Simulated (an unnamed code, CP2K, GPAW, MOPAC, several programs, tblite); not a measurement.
**What each method gives for ZnBr2 (fluorite)**

ZnBr2 (fluorite), relaxed with r2SCAN in the unnamed code, was computed with several methods. The symmetry is Fm-3m (No. 225, cubic); a = 6.692 Å in the conventional setting, 24.97 Å³ an atom. Zn is surrounded by 8 Br at 2.90 Å; Br is surrounded by 4 Zn at 2.90 Å. The structure was generated, not taken from experiment, and needn't be the ground state; spin polarisation is off.

```cif
data_structure
_symmetry_space_group_name_H-M 'Fm-3m'
_symmetry_Int_Tables_number 225
_cell_length_a 6.6920
_cell_length_b 6.6920
_cell_length_c 6.6920
_cell_angle_alpha 90.000
_cell_angle_beta 90.000
_cell_angle_gamma 90.000
_cell_volume 299.68
loop_
_atom_site_label
_atom_site_type_symbol
_atom_site_symmetry_multiplicity
_atom_site_Wyckoff_symbol
_atom_site_fract_x
_atom_site_fract_y
_atom_site_fract_z
_atom_site_occupancy
Zn1 Zn 4 a 0.00000 0.00000 0.00000 1
Br1 Br 8 c 0.25000 0.75000 0.75000 1
```

Gaps and times are for a single point on this cell; volume and bulk modulus come from each method's own relaxation or energy curve at fixed shape. Times are rough, from shared hosts (Arm Neoverse V1), and each method has its own mesh and cell size. A star marks a curve whose lowest point is an end point. PM6 (MOPAC), PM7 (MOPAC), GFN1-xTB (tblite), GFN2-xTB (tblite) treat a cluster of cells at its zone centre, which samples few k points: where these miss a band edge, the gap comes out too large for that reason alone. Gaps from k meshes are read at a limited set of points (mesh, symmetry points, PBE's band edges), so each method's own least gap may be somewhat smaller. xTB and the PM methods were fitted mostly to molecules, and can miss a solid's gap by electronvolts. Minimal bases can be far off for gaps. d marks a direct gap, i an indirect one (no mark: not told apart), a dash a value that wasn't computed or didn't pass its checks.

```json
{"method": "light PBE (260 eV and a coarse mesh)", "kind": "light plane-wave", "gap (eV)": "overlap 0.31", "own volume (Å³/atom)": "–", "bulk modulus (GPa)": "–", "atoms computed": "3", "processor time": "0.88 s"}
{"method": "PBE", "kind": "semilocal", "gap (eV)": "overlap 0.38", "own volume (Å³/atom)": "25.73", "bulk modulus (GPa)": "41", "atoms computed": "3", "processor time": "2 s"}
{"method": "PBE/single zeta (GPAW)", "kind": "small basis", "gap (eV)": "overlap 0.49", "own volume (Å³/atom)": "–", "bulk modulus (GPa)": "–", "atoms computed": "3", "processor time": "–"}
{"method": "GFN1-xTB (tblite)", "kind": "tight binding", "gap (eV)": "0", "own volume (Å³/atom)": "27.07", "bulk modulus (GPa)": "40", "atoms computed": "96", "processor time": "–"}
{"method": "r2SCAN", "kind": "semilocal", "gap (eV)": "0.19 i", "own volume (Å³/atom)": "24.97", "bulk modulus (GPa)": "48", "atoms computed": "3", "processor time": "5.7 s"}
{"method": "GFN2-xTB (tblite)", "kind": "tight binding", "gap (eV)": "2.22", "own volume (Å³/atom)": "26.95", "bulk modulus (GPa)": "43", "atoms computed": "96", "processor time": "–"}
{"method": "PBE/SZV (CP2K)", "kind": "small basis", "gap (eV)": "overlap 0.53", "own volume (Å³/atom)": "27.76*", "bulk modulus (GPa)": "40*", "atoms computed": "3", "processor time": "–"}
{"method": "PM7 (MOPAC)", "kind": "semi-empirical", "gap (eV)": "2.80", "own volume (Å³/atom)": "–", "bulk modulus (GPa)": "–", "atoms computed": "96", "processor time": "–"}
{"method": "PM6 (MOPAC)", "kind": "semi-empirical", "gap (eV)": "0", "own volume (Å³/atom)": "–", "bulk modulus (GPa)": "–", "atoms computed": "96", "processor time": "–"}
{"method": "PBE/DZVP (CP2K)", "kind": "small basis", "gap (eV)": "overlap 0.26", "own volume (Å³/atom)": "26.05", "bulk modulus (GPa)": "40", "atoms computed": "3", "processor time": "–"}
```


Volumes against r2SCAN's: PBE +3.0 %, GFN1-xTB (tblite) +8.4 %, GFN2-xTB (tblite) +7.9 %, PBE/DZVP (CP2K) +4.3 %.

With PBE the bands overlap or touch, or nearly. Semilocal functionals can close a real gap, so this doesn't show a metal; small gaps of other methods may in turn close between the points read or with spin-orbit coupling, and the solid may be a semimetal.

Spin-orbit coupling is left out.
